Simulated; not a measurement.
**C2H7Ge: rigid scan of one bond length from a Python script**

How does the energy of C2H7Ge change as one bond is stretched? Aim: a rigid scan of one bond length, for C2H7Ge, run from a script. SMILES: [CH2][GeH2][CH3].

All numbers are computed with an electronic-structure code, driven from Python. Level of theory: PBE/def2-SVP.

**1. The system**

Bond lengths: C1–Ge2 1.908 Å, Ge2–C3 1.925 Å, C1–H4 1.098 Å, C1–H5 1.170 Å, Ge2–H6 1.559 Å, Ge2–H7 1.572 Å, C3–H8 1.055 Å, C3–H9 1.175 Å, C3–H10 1.095 Å. Angles (14 of 15 angles, heavy atoms first): C1–Ge2–C3 107.2°, C1–Ge2–H6 111.1°, C1–Ge2–H7 110.2°, C3–Ge2–H6 110.0°, C3–Ge2–H7 109.4°, Ge2–C1–H4 109.8°, Ge2–C1–H5 109.2°, Ge2–C3–H8 112.0°, Ge2–C3–H9 108.8°, Ge2–C3–H10 111.3°, H6–Ge2–H7 108.9°, H4–C1–H5 107.2°, H8–C3–H9 106.2°, H8–C3–H10 110.4°.

No structure file is read: the coordinates are typed or built in the script.

**2. The code**

Contents of c2h7ge.py:

```python
"""Stretching a bond of C2H7Ge, the rest held rigid."""

import dft as az
from ase import Atoms
import matplotlib.pyplot as plt
import numpy as np

atoms = Atoms(["C", "Ge", "C", "H", "H", "H", "H", "H", "H", "H"], positions=[
    (-1.3564, 0.194, -1.1082),
    (0.0383, 0.6783, 0.1003),
    (0.7277, -0.9526, 0.8551),
    (-0.9446, -0.4069, -1.9302),
    (-1.8086, 1.1638, -1.5816),
    (-0.4972, 1.6064, 1.2331),
    (1.1885, 1.4246, -0.6687),
    (-0.0024, -1.4685, 1.4154),
    (1.5911, -0.6862, 1.607),
    (1.1467, -1.6041, 0.0807),
])
molecule = az.Crystal.molecule_from_ase(atoms)

symbols = [site.symbol for site in molecule.cartesian_sites]
start = np.array([site.position_ang for site in molecule.cartesian_sites])
axis = (start[8] - start[2]) / np.linalg.norm(start[8] - start[2])
moving = [8]
lengths, energies = [1.034, 1.081, 1.128, 1.175, 1.223, 1.27, 1.317, 1.387], []
for length in lengths:
    xyz = start.copy()
    xyz[moving] += (length - np.linalg.norm(start[8] - start[2])) * axis
    point = az.Crystal.molecule()
    for symbol, place in zip(symbols, xyz):
        point = point.atom(symbol, place.tolist())
    calc = (
        point.calculation()
        .basis(gaussian="def2-SVP")
        .functional("pbe")
        .spin("collinear", total=1)
    )
    data = calc.run().report
    energies.append(data["free_energy_ev"])
    print(f"r = {length:6.3f} A  E = {energies[-1]:.5f} eV  <S^2> = {abs(data['mean_field']['state']['spin_squared']):.3f}")

# quartic fit about the minimum
fit = np.polynomial.Polynomial.fit(lengths, np.array(energies) - min(energies), 4).convert()
roots = [r.real for r in fit.deriv().roots() if abs(r.imag) < 1e-9 and fit.deriv(2)(r.real) > 0]
r_e = min(roots, key=lambda r: abs(r - lengths[int(np.argmin(energies))]))
print(f"minimum of the fit at {r_e:.4f} A, force constant {fit.deriv(2)(r_e):.2f} eV/A^2")
plt.figure(figsize=(4.5, 3))
plt.plot(lengths, np.array(energies) - min(energies), "o-")
plt.xlabel("bond length (A)")
plt.ylabel("E - E(min) (eV)")
plt.tight_layout()
plt.savefig("scan.png", dpi=100)
```

**3. Running it**

Run with:

```bash
$ python c2h7ge.py
```

The program printed:

```text
r =  1.034 A  E = -58683.40130 eV  <S^2> = 0.753
r =  1.081 A  E = -58683.49350 eV  <S^2> = 0.753
r =  1.128 A  E = -58683.50287 eV  <S^2> = 0.753
r =  1.175 A  E = -58683.44917 eV  <S^2> = 0.753
r =  1.223 A  E = -58683.34532 eV  <S^2> = 0.753
r =  1.270 A  E = -58683.20802 eV  <S^2> = 0.753
r =  1.317 A  E = -58683.04503 eV  <S^2> = 0.753
r =  1.387 A  E = -58682.77025 eV  <S^2> = 0.753
minimum of the fit at 1.1105 A, force constant 31.62 eV/A^2
```

It took 33 s on 1 thread of Arm Neoverse V1, shared host; peak memory 0.25 GiB.

Lines on the test bed's own set-up are left out of the output.

**4. The runs side by side**

One row for each of the 8 runs:

```csv
run,distance (Å),energy from run 3 (eV),<S²>,SCF cycles,CPU time (s)
1,1.03,0.1016,0.75,19,4
2,1.08,0.0094,0.75,18,3.9
3,1.13,0.0000,0.75,18,3.9
4,1.18,0.0537,0.75,18,3.9
5,1.22,0.1576,0.75,18,3.9
6,1.27,0.2949,0.75,19,3.9
7,1.32,0.4578,0.75,19,3.9
8,1.39,0.7326,0.75,19,4
```

**5. Outcome**

| quantity | value |
| --- | --- |
| bond length at the fit's minimum | 1.1105 Å |
| runs compared | 8 |
| range of energy | 0.733 eV |
| lowest point, distance (Å) | 1.13 |

**Reading.** The lowest point, at 1.13, lies inside the range. The ends stand 0.102 and 0.733 eV above it. The distance scanned is the script's pair 2, 8. Reading the output:
- The rest of the molecule is held rigid at a force-field or estimated start geometry, and the basis set is modest; single-reference methods fail as a bond breaks.
- The species is open-shell (spin multiplicity 2).
